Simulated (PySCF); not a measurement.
# C2H6O3Si: core binding energies at several levels of theory

How much do the core binding energies of C2H6O3Si (`O=CCO[SiH2]O`) depend on the level of theory, and what does each level cost?

Computed with PySCF 2.14.0, with density-fitted response routines of our own, on a single molecule in the gas phase. Atoms count from 0, in the outputs and in this text.

### Step 1. The molecule as given

12 atoms, charge 0, multiplicity 1; geometry from: GFN2-xTB. The atoms were then displaced at random by about 0.01 Å, so the start is not that level's minimum.

Bonds of the start (Å): O0–C1 1.19, C1–C2 1.49, C2–O3 1.43, O3–Si4 1.62, Si4–O5 1.62, C1–H6 1.09, C2–H7 1.08, C2–H8 1.12, Si4–H9 1.44, Si4–H10 1.47, O5–H11 0.96.

### Step 2. Geometry optimisation at PBE0-D3(BJ)/def2-SVP

Job settings and geometry (Å):

```
{"job": {"xc": "PBE0", "basis": "def2-SVP", "d3": "d3bj", "grid": 1, "shake": 0.01, "kind": "geom"}, "charge": 0, "multiplicity": 1}
O     -1.021580     1.594950    -0.224250
C     -1.707080     0.645810     0.002880
C     -1.154170    -0.720680     0.227770
O      0.269560    -0.782390     0.174970
Si     1.323740     0.394710    -0.164040
O      2.730650    -0.377560     0.044440
H     -2.794560     0.688060     0.068500
H     -1.558380    -1.387310    -0.520880
H     -1.481220    -1.057570     1.243040
H      1.196220     0.834970    -1.531230
H      1.407710     1.435810     0.865760
H      2.828800    -1.297060    -0.196000
```

Started as:

```
> OMP_NUM_THREADS=1 python probes_run.py task.json out
```

This one command runs all jobs of the session in turn.

The log of the run:

```text
step   0  E = -594.26048558  max force = 0.063672
step   1  E = -594.26990273  max force = 0.006840
step   2  E = -594.27031572  max force = 0.005733
step   3  E = -594.27047631  max force = 0.005331
step   4  E = -594.27047275  max force = 0.003766
step   5  E = -594.27069227  max force = 0.001015
step   6  E = -594.27074467  max force = 0.000690
step   7  E = -594.27077902  max force = 0.000449
step   8  E = -594.27084273  max force = 0.001571
step   9  E = -594.27086592  max force = 0.001401
step  10  E = -594.27087938  max force = 0.000945
step  11  E = -594.27087845  max force = 0.000325
optimisation converged
```

Run time: 67 s. Hardware: 1 thread of Arm Neoverse V1, shared host; peak memory 0.51 GiB.

The steps of the relaxation:

```csv
step,energy from step 0 (eV),largest force component (eV/Å)
0,0.0000,3.2741
1,-0.2563,0.3517
2,-0.2675,0.2948
3,-0.2719,0.2741
4,-0.2718,0.1937
5,-0.2777,0.0522
6,-0.2792,0.0355
7,-0.2801,0.0231
8,-0.2818,0.0808
9,-0.2825,0.0720
10,-0.2828,0.0486
11,-0.2828,0.0167
```

Close pairs (by a distance rule), those that changed most:

```csv
bond,before (Å),after (Å),change (Å)
O3–Si4,1.616,1.683,+0.067
C2–O3,1.426,1.372,-0.054
Si4–H9,1.442,1.492,+0.050
Si4–O5,1.618,1.660,+0.042
C2–H7,1.081,1.112,+0.031
C1–H6,1.090,1.118,+0.028
Si4–H10,1.467,1.480,+0.013
O0–C1,1.193,1.203,+0.011
```

The final coordinates are the input of the step that follows.

```csv
at the end point,value
point group (found at 0.08 Å tolerance),C1
"rotational constants (GHz, main isotopes)","6.821, 1.819, 1.481"
dipole moment (D),3.81
```

### Step 3. X-ray photoelectron lines: SCAN, X2C

Job settings and geometry (Å):

```
{"job": {"kind": "xps"}, "charge": 0, "multiplicity": 1}
O     -1.129687     1.518808    -0.335558
C     -1.769704     0.508829    -0.201187
C     -1.132324    -0.803060     0.149614
O      0.216090    -0.719290     0.391150
Si     1.347307     0.481363     0.058706
O      2.801940    -0.232221     0.419737
H     -2.879086     0.496423    -0.341334
H     -1.369555    -1.502823    -0.681805
H     -1.669890    -1.209095     1.030858
H      1.304571     0.834416    -1.389881
H      1.289205     1.637694     0.980611
H      3.030704    -1.015251    -0.088621
```

Level: delta-SCF UKS SCAN, pcX-2 on the ionised atom, pcseg-1 elsewhere, spin-free X2C.

The log of the run:

```text
ground state, core basis on atom 0 (O), 149 functions
  cycle   1  E = -595.37554610  |g| = 1.15e+00
  cycle   2  E = -594.32197887  |g| = 2.55e+00
  cycle   3  E = -595.59208308  |g| = 3.78e-01
  cycle   4  E = -595.61539702  |g| = 1.65e-01
  cycle   5  E = -595.62043158  |g| = 3.40e-02
  cycle   6  E = -595.62064092  |g| = 1.31e-02
  cycle   7  E = -595.62067941  |g| = 3.56e-03
  cycle   8  E = -595.62068125  |g| = 1.90e-03
  cycle   9  E = -595.62068375  |g| = 2.40e-04
  E(ground) = -595.66555884 Eh
hole in O 1s of atom 0
  cycle   1  E = -574.98907582  |g| = 2.22e+00
  cycle   2  E = -572.87478152  |g| = 2.54e+00
  cycle   3  E = -575.07142841  |g| = 1.27e+00
  cycle   4  E = -575.77788075  |g| = 3.32e-01
  cycle   5  E = -575.80072572  |g| = 1.97e-01
  cycle   6  E = -575.80934353  |g| = 1.47e-01
  cycle   7  E = -575.82032871  |g| = 2.30e-02
  cycle   8  E = -575.82057962  |g| = 1.07e-02
  cycle   9  E = -575.82063072  |g| = 2.35e-03
  cycle  10  E = -575.82063349  |g| = 1.06e-03
  cycle  11  E = -575.82063445  |g| = 6.10e-04
  cycle  12  E = -575.82063505  |g| = 2.87e-04
  E(ion) = -575.86673991 Eh   <S^2> = 0.7774   hole on atom = 1.000   binding energy = 538.753 eV
ground state, core basis on atom 1 (C), 149 functions
  cycle   1  E = -595.59704746  |g| = 8.21e-02
  cycle   2  E = -595.59320309  |g| = 1.52e-01
  cycle   3  E = -595.59755252  |g| = 3.10e-02
  cycle   4  E = -595.59773654  |g| = 6.27e-03
  cycle   5  E = -595.59774466  |g| = 1.16e-03
  cycle   6  E = -595.59774391  |g| = 4.35e-04
  E(ground) = -595.64501206 Eh
hole in C 1s of atom 1
  cycle   1  E = -584.24019068  |g| = 1.50e+00
  cycle   2  E = -581.50615222  |g| = 2.51e+00
  cycle   3  E = -584.32403111  |g| = 1.02e+00
  cycle   4  E = -584.67328447  |g| = 5.39e-01
  cycle   5  E = -584.70353706  |g| = 4.49e-01
  cycle   6  E = -584.56349664  |g| = 5.28e-01
  cycle   7  E = -584.78615870  |g| = 1.06e-01
  cycle   8  E = -584.59915606  |g| = 4.79e-01
  cycle   9  E = -584.63145079  |g| = 4.27e-01
  cycle  10  E = -584.64074068  |g| = 4.23e-01
  cycle  11  E = -584.65888559  |g| = 4.05e-01
  cycle  12  E = -584.77492233  |g| = 1.66e-01
  cycle  13  E = -584.79038011  |g| = 6.74e-02
  cycle  14  E = -584.79313571  |g| = 4.14e-02
  cycle  15  E = -584.79448907  |g| = 2.30e-02
  cycle  16  E = -584.78893031  |g| = 8.93e-02
  cycle  17  E = -584.79360662  |g| = 4.13e-02
  cycle  18  E = -584.79481735  |g| = 7.04e-03
  cycle  19  E = -584.79477158  |g| = 1.05e-02
  cycle  20  E = -584.79485709  |g| = 5.95e-03
  cycle  21  E = -584.79488027  |g| = 3.07e-03
  cycle  22  E = -584.79488728  |g| = 1.05e-03
  cycle  23  E = -584.79488779  |g| = 1.67e-04
  E(ion) = -584.84023090 Eh   <S^2> = 0.9510   hole on atom = 1.000   binding energy = 294.013 eV
ground state, core basis on atom 2 (C), 149 functions
  cycle   1  E = -595.59598315  |g| = 6.02e-02
  cycle   2  E = -595.59566218  |g| = 4.68e-02
  cycle   3  E = -595.59559036  |g| = 5.06e-02
  cycle   4  E = -595.59608538  |g| = 8.74e-03
  cycle   5  E = -595.59610404  |g| = 1.47e-03
  cycle   6  E = -595.59610192  |g| = 4.88e-04
  E(ground) = -595.64269429 Eh
hole in C 1s of atom 2
  cycle   1  E = -584.26813335  |g| = 1.51e+00
  cycle   2  E = -580.94763475  |g| = 2.91e+00
  cycle   3  E = -584.42419810  |g| = 9.86e-01
  cycle   4  E = -584.74529577  |g| = 4.57e-01
  cycle   5  E = -584.80003168  |g| = 2.48e-01
  cycle   6  E = -584.81873737  |g| = 1.16e-01
  cycle   7  E = -584.82382674  |g| = 2.14e-02
  cycle   8  E = -584.82397891  |g| = 1.14e-02
  cycle   9  E = -584.82403310  |g| = 3.43e-03
  cycle  10  E = -584.82404219  |g| = 1.25e-03
  cycle  11  E = -584.82404221  |g| = 5.14e-04
  cycle  12  E = -584.82404225  |g| = 1.42e-04
  E(ion) = -584.86894077 Eh   <S^2> = 0.7716   hole on atom = 1.000   binding energy = 293.169 eV
ground state, core basis on atom 3 (O), 149 functions
  cycle   1  E = -595.62532559  |g| = 1.00e-01
  cycle   2  E = -595.62446703  |g| = 8.27e-02
  cycle   3  E = -595.62511386  |g| = 5.80e-02
  cycle   4  E = -595.62568636  |g| = 5.53e-03
  cycle   5  E = -595.62568905  |g| = 2.86e-03
  cycle   6  E = -595.62569249  |g| = 5.04e-04
  cycle   7  E = -595.62569269  |g| = 1.72e-04
  E(ground) = -595.67047825 Eh
hole in O 1s of atom 3
  cycle   1  E = -575.01601506  |g| = 2.23e+00
  cycle   2  E = -574.38119767  |g| = 2.30e+00
  cycle   3  E = -575.75178812  |g| = 5.03e-01
  cycle   4  E = -575.77588801  |g| = 4.03e-01
  cycle   5  E = -575.83456965  |g| = 1.22e-01
  cycle   6  E = -575.83875018  |g| = 6.61e-02
  cycle   7  E = -575.84043432  |g| = 1.30e-02
  cycle   8  E = -575.84050274  |g| = 4.05e-03
  cycle   9  E = -575.84050899  |g| = 8.82e-04
  cycle  10  E = -575.84050999  |g| = 3.23e-04
  E(ion) = -575.88524144 Eh   <S^2> = 0.7615   hole on atom = 1.000   binding energy = 538.384 eV
ground state, core basis on atom 4 (Si), 160 functions
  cycle   1  E = -595.69966962  |g| = 3.00e-01
  cycle   2  E = -595.69772123  |g| = 1.40e-01
  cycle   3  E = -595.69647478  |g| = 1.56e-01
  cycle   4  E = -595.70095773  |g| = 1.94e-02
  cycle   5  E = -595.70101571  |g| = 6.07e-03
  cycle   6  E = -595.70102293  |g| = 1.55e-03
  cycle   7  E = -595.70102424  |g| = 4.34e-04
  E(ground) = -595.70679798 Eh
hole in Si 1s of atom 4
  cycle   1  E = -526.75042873  |g| = 4.35e+00
  cycle   2  E = -526.58318956  |g| = 2.28e+00
  cycle   3  E = -527.30188719  |g| = 9.67e-01
  cycle   4  E = -527.72821965  |g| = 4.13e-01
  cycle   5  E = -527.76620166  |g| = 2.49e-01
  cycle   6  E = -527.78990405  |g| = 8.35e-02
  cycle   7  E = -527.79231246  |g| = 3.52e-02
  cycle   8  E = -527.79276309  |g| = 9.02e-03
  cycle   9  E = -527.79279593  |g| = 3.74e-03
  cycle  10  E = -527.79280111  |g| = 1.70e-03
  cycle  11  E = -527.79280182  |g| = 2.44e-04
  E(ion) = -527.80580510 Eh   <S^2> = 0.7521   hole on atom = 1.000   binding energy = 1847.680 eV
hole in Si 2p of atom 4
  cycle   1  E = -591.41766441  |g| = 1.23e+00
  cycle   2  E = -591.18645479  |g| = 1.21e+00
  cycle   3  E = -591.65819718  |g| = 3.96e-01
  cycle   4  E = -591.72158977  |g| = 1.62e-01
  cycle   5  E = -591.72876898  |g| = 8.11e-02
  cycle   6  E = -591.73091524  |g| = 4.31e-02
  cycle   7  E = -591.73165420  |g| = 8.95e-03
  cycle   8  E = -591.73168446  |g| = 3.10e-03
  cycle   9  E = -591.73168807  |g| = 3.93e-04
  E(ion) = -591.74814118 Eh   <S^2> = 0.7518   hole on atom = 1.003   binding energy = 107.721 eV
  2p3/2 = 107.555 eV   2p1/2 = 108.182 eV
ground state, core basis on atom 5 (O), 149 functions
  cycle   1  E = -595.62533717  |g| = 9.84e-02
  cycle   2  E = -595.62501581  |g| = 5.84e-02
  cycle   3  E = -595.62506104  |g| = 5.74e-02
  cycle   4  E = -595.62561313  |g| = 5.06e-03
  cycle   5  E = -595.62561958  |g| = 1.28e-03
  cycle   6  E = -595.62562002  |g| = 5.10e-04
  cycle   7  E = -595.62562082  |g| = 1.83e-04
  E(ground) = -595.66997700 Eh
hole in O 1s of atom 5
  cycle   1  E = -575.03425531  |g| = 2.22e+00
  cycle   2  E = -572.78187065  |g| = 2.57e+00
  cycle   3  E = -575.14668414  |g| = 1.17e+00
  cycle   4  E = -575.69693349  |g| = 5.91e-01
  cycle   5  E = -575.79558431  |g| = 3.37e-01
  cycle   6  E = -575.83864134  |g| = 8.86e-02
  cycle   7  E = -575.84254706  |g| = 2.37e-02
  cycle   8  E = -575.84269737  |g| = 1.32e-02
  cycle   9  E = -575.84276551  |g| = 2.82e-03
  cycle  10  E = -575.84276844  |g| = 1.15e-03
  cycle  11  E = -575.84276920  |g| = 2.23e-04
  E(ion) = -575.88744553 Eh   <S^2> = 0.7616   hole on atom = 1.000   binding energy = 538.310 eV
```

Run time: 50 s. Hardware: 1 thread of Arm Neoverse V1, shared host; peak memory 0.55 GiB.

Binding energies by hole, beside the orbital energy of the ground state; the difference holds orbital relaxation and, for a density functional, its self-interaction error:

```csv
hole,stands for,environment,ΔSCF (eV; 2p as the shell's mean),−ε (eV),⟨S²⟩
O1s on O0,O0,aldehyde oxygen,538.75,517.4,0.777
C1s on C1,C1,aldehyde carbonyl carbon,294.01 (doubtful),276.7,0.951
C1s on C2,C2,"sp3 CH2 bonded to O, α to a carbonyl",293.17,275.9,0.772
O1s on O3,O3,"oxygen bonded to C, Si",538.38,516.8,0.762
Si1s on Si4,Si4,"silicon bonded to 2 O, 2 H",1847.68,1794.0,0.752
Si2p on Si4,Si4,"silicon bonded to 2 O, 2 H",107.76,96.7,0.752
O1s on O5,O5,"oxygen bonded to Si, H",538.31,516.3,0.762
```

Doubtful: the ion did not converge, its hole moved, or its ⟨S²⟩ is well above 0.75.

With the spin-orbit splitting: Si4 2p3/2 107.55, 2p1/2 108.18 eV. The table gives each 2p level as the mean over the whole 2p shell (two parts 2p3/2, one part 2p1/2), which differs a little from the single hole in the log.

### Step 4. Core holes by ΔSCF: B3LYP, X2C

The job, as its differences from that of step 3:

```diff
@@ -1,2 +1,2 @@
-{"job": {"kind": "xps"}, "charge": 0, "multiplicity": 1}
+{"job": {"kind": "xps", "xc": "B3LYP"}, "charge": 0, "multiplicity": 1}
 O     -1.129687     1.518808    -0.335558
```

Method: delta-SCF UKS B3LYP, pcX-2 on the ionised atom, pcseg-1 elsewhere, spin-free X2C.

The log of the run:

```text
ground state, core basis on atom 0 (O), 149 functions
  cycle   1  E = -595.51100528  |g| = 1.20e+00
  cycle   2  E = -594.66422817  |g| = 2.40e+00
  cycle   3  E = -595.75952499  |g| = 2.88e-01
  cycle   4  E = -595.77193238  |g| = 1.48e-01
  cycle   5  E = -595.77576542  |g| = 1.81e-02
  cycle   6  E = -595.77583421  |g| = 6.28e-03
  cycle   7  E = -595.77584155  |g| = 1.39e-03
  cycle   8  E = -595.77584312  |g| = 6.84e-04
  cycle   9  E = -595.77584258  |g| = 1.25e-04
  E(ground) = -595.77538652 Eh
hole in O 1s of atom 0
  cycle   1  E = -575.15618790  |g| = 2.23e+00
  cycle   2  E = -573.15217434  |g| = 2.53e+00
  cycle   3  E = -575.33712407  |g| = 1.20e+00
  cycle   4  E = -575.94537867  |g| = 2.91e-01
  cycle   5  E = -575.97342353  |g| = 1.36e-01
  cycle   6  E = -575.97866365  |g| = 7.17e-02
  cycle   7  E = -575.98086572  |g| = 1.88e-02
  cycle   8  E = -575.98098566  |g| = 6.74e-03
  cycle   9  E = -575.98100578  |g| = 1.15e-03
  cycle  10  E = -575.98100779  |g| = 5.97e-04
  cycle  11  E = -575.98100743  |g| = 2.34e-04
  E(ion) = -575.98056727 Eh   <S^2> = 0.7605   hole on atom = 1.000   binding energy = 538.644 eV
ground state, core basis on atom 1 (C), 149 functions
  cycle   1  E = -595.75300039  |g| = 6.76e-02
  cycle   2  E = -595.75098629  |g| = 1.17e-01
  cycle   3  E = -595.75348881  |g| = 1.67e-02
  cycle   4  E = -595.75353861  |g| = 4.12e-03
  cycle   5  E = -595.75354266  |g| = 4.00e-04
  E(ground) = -595.75310854 Eh
hole in C 1s of atom 1
  cycle   1  E = -584.39821358  |g| = 1.50e+00
  cycle   2  E = -581.91990170  |g| = 2.42e+00
  cycle   3  E = -584.53612108  |g| = 9.59e-01
  cycle   4  E = -584.85614103  |g| = 4.44e-01
  cycle   5  E = -584.90117090  |g| = 3.03e-01
  cycle   6  E = -584.93320794  |g| = 1.07e-01
  cycle   7  E = -584.93812884  |g| = 4.01e-02
  cycle   8  E = -584.93877126  |g| = 1.30e-02
  cycle   9  E = -584.93887012  |g| = 3.62e-03
  cycle  10  E = -584.93890040  |g| = 2.30e-03
  cycle  11  E = -584.93892020  |g| = 1.51e-03
  cycle  12  E = -584.93893133  |g| = 7.91e-04
  cycle  13  E = -584.93893454  |g| = 3.94e-04
  E(ion) = -584.93849652 Eh   <S^2> = 0.7962   hole on atom = 1.000   binding energy = 294.281 eV
ground state, core basis on atom 2 (C), 149 functions
  cycle   1  E = -595.75142608  |g| = 4.46e-02
  cycle   2  E = -595.75139057  |g| = 2.46e-02
  cycle   3  E = -595.75145544  |g| = 1.68e-02
  cycle   4  E = -595.75150599  |g| = 4.31e-03
  cycle   5  E = -595.75151006  |g| = 6.90e-04
  cycle   6  E = -595.75150880  |g| = 2.37e-04
  E(ground) = -595.75088232 Eh
hole in C 1s of atom 2
  cycle   1  E = -584.42703867  |g| = 1.51e+00
  cycle   2  E = -582.67835805  |g| = 2.48e+00
  cycle   3  E = -584.79656758  |g| = 6.72e-01
  cycle   4  E = -584.89963270  |g| = 4.56e-01
  cycle   5  E = -584.97007193  |g| = 1.25e-01
  cycle   6  E = -584.97475214  |g| = 5.98e-02
  cycle   7  E = -584.97609487  |g| = 6.75e-03
  cycle   8  E = -584.97611720  |g| = 3.07e-03
  cycle   9  E = -584.97612066  |g| = 1.55e-03
  cycle  10  E = -584.97612133  |g| = 4.54e-04
  E(ion) = -584.97549906 Eh   <S^2> = 0.7607   hole on atom = 1.000   binding energy = 293.213 eV
ground state, core basis on atom 3 (O), 149 functions
  cycle   1  E = -595.78014611  |g| = 7.09e-02
  cycle   2  E = -595.77983472  |g| = 5.58e-02
  cycle   3  E = -595.78017596  |g| = 3.38e-02
  cycle   4  E = -595.78035721  |g| = 4.65e-03
  cycle   5  E = -595.78036392  |g| = 1.45e-03
  cycle   6  E = -595.78036289  |g| = 3.33e-04
  E(ground) = -595.78011868 Eh
hole in O 1s of atom 3
  cycle   1  E = -575.18592902  |g| = 2.24e+00
  cycle   2  E = -574.76980326  |g| = 2.20e+00
  cycle   3  E = -575.96346428  |g| = 3.59e-01
  cycle   4  E = -575.98611488  |g| = 2.19e-01
  cycle   5  E = -576.00332712  |g| = 5.07e-02
  cycle   6  E = -576.00412583  |g| = 1.95e-02
  cycle   7  E = -576.00426694  |g| = 5.53e-03
  cycle   8  E = -576.00427786  |g| = 1.48e-03
  cycle   9  E = -576.00427918  |g| = 3.05e-04
  E(ion) = -576.00429236 Eh   <S^2> = 0.7567   hole on atom = 1.000   binding energy = 538.128 eV
ground state, core basis on atom 4 (Si), 160 functions
  cycle   1  E = -595.82857624  |g| = 1.77e-01
  cycle   2  E = -595.82818690  |g| = 8.89e-02
  cycle   3  E = -595.82851362  |g| = 7.03e-02
  cycle   4  E = -595.82938097  |g| = 1.33e-02
  cycle   5  E = -595.82941012  |g| = 2.67e-03
  cycle   6  E = -595.82941137  |g| = 7.27e-04
  cycle   7  E = -595.82941124  |g| = 1.62e-04
  E(ground) = -595.82942688 Eh
hole in Si 1s of atom 4
  cycle   1  E = -526.91575453  |g| = 4.39e+00
  cycle   2  E = -527.13375205  |g| = 2.08e+00
  cycle   3  E = -527.70778599  |g| = 7.61e-01
  cycle   4  E = -527.93150866  |g| = 3.38e-01
  cycle   5  E = -527.96986375  |g| = 1.09e-01
  cycle   6  E = -527.97497401  |g| = 1.88e-02
  cycle   7  E = -527.97506034  |g| = 1.30e-02
  cycle   8  E = -527.97512376  |g| = 3.55e-03
  cycle   9  E = -527.97512864  |g| = 5.55e-04
  cycle  10  E = -527.97512861  |g| = 3.74e-04
  E(ion) = -527.97510895 Eh   <S^2> = 0.7516   hole on atom = 1.000   binding energy = 1846.410 eV
hole in Si 2p of atom 4
  cycle   1  E = -591.55232459  |g| = 1.23e+00
  cycle   2  E = -591.51303352  |g| = 1.05e+00
  cycle   3  E = -591.83172167  |g| = 2.93e-01
  cycle   4  E = -591.86435355  |g| = 1.08e-01
  cycle   5  E = -591.86818649  |g| = 3.30e-02
  cycle   6  E = -591.86866212  |g| = 9.37e-03
  cycle   7  E = -591.86869677  |g| = 3.67e-03
  cycle   8  E = -591.86870154  |g| = 9.33e-04
  cycle   9  E = -591.86870189  |g| = 2.14e-04
  E(ion) = -591.86868264 Eh   <S^2> = 0.7521   hole on atom = 1.003   binding energy = 107.777 eV
  2p3/2 = 107.614 eV   2p1/2 = 108.237 eV
ground state, core basis on atom 5 (O), 149 functions
  cycle   1  E = -595.78041664  |g| = 6.86e-02
  cycle   2  E = -595.78034679  |g| = 3.51e-02
  cycle   3  E = -595.78037287  |g| = 3.37e-02
  cycle   4  E = -595.78056005  |g| = 3.15e-03
  cycle   5  E = -595.78056260  |g| = 5.25e-04
  cycle   6  E = -595.78056482  |g| = 2.96e-04
  E(ground) = -595.78025412 Eh
hole in O 1s of atom 5
  cycle   1  E = -575.20309056  |g| = 2.23e+00
  cycle   2  E = -573.82346026  |g| = 2.48e+00
  cycle   3  E = -575.74923998  |g| = 7.58e-01
  cycle   4  E = -575.87379062  |g| = 5.82e-01
  cycle   5  E = -575.98974117  |g| = 1.88e-01
  cycle   6  E = -576.00409291  |g| = 3.93e-02
  cycle   7  E = -576.00482994  |g| = 6.13e-03
  cycle   8  E = -576.00483844  |g| = 4.59e-03
  cycle   9  E = -576.00484734  |g| = 8.87e-04
  cycle  10  E = -576.00484741  |g| = 3.94e-04
  E(ion) = -576.00460708 Eh   <S^2> = 0.7566   hole on atom = 1.000   binding energy = 538.123 eV
```

Run time: 59 s. Hardware: 1 thread of Arm Neoverse V1, shared host; peak memory 0.6 GiB.

Binding energies by hole, beside the orbital energy of the ground state; the difference holds orbital relaxation and, for a density functional, its self-interaction error:

```csv
hole,stands for,environment,ΔSCF (eV; 2p as the shell's mean),−ε (eV),⟨S²⟩
O1s on O0,O0,aldehyde oxygen,538.64,521.7,0.761
C1s on C1,C1,aldehyde carbonyl carbon,294.28,280.1,0.796
C1s on C2,C2,"sp3 CH2 bonded to O, α to a carbonyl",293.21,279.2,0.761
O1s on O3,O3,"oxygen bonded to C, Si",538.13,521.0,0.757
Si1s on Si4,Si4,"silicon bonded to 2 O, 2 H",1846.41,1803.6,0.752
Si2p on Si4,Si4,"silicon bonded to 2 O, 2 H",107.82,99.3,0.752
O1s on O5,O5,"oxygen bonded to Si, H",538.12,520.5,0.757
```

With the spin-orbit splitting: Si4 2p3/2 107.61, 2p1/2 108.24 eV. The table gives each 2p level as the mean over the whole 2p shell (two parts 2p3/2, one part 2p1/2), which differs a little from the single hole in the log.

[end of part 1 of 4]
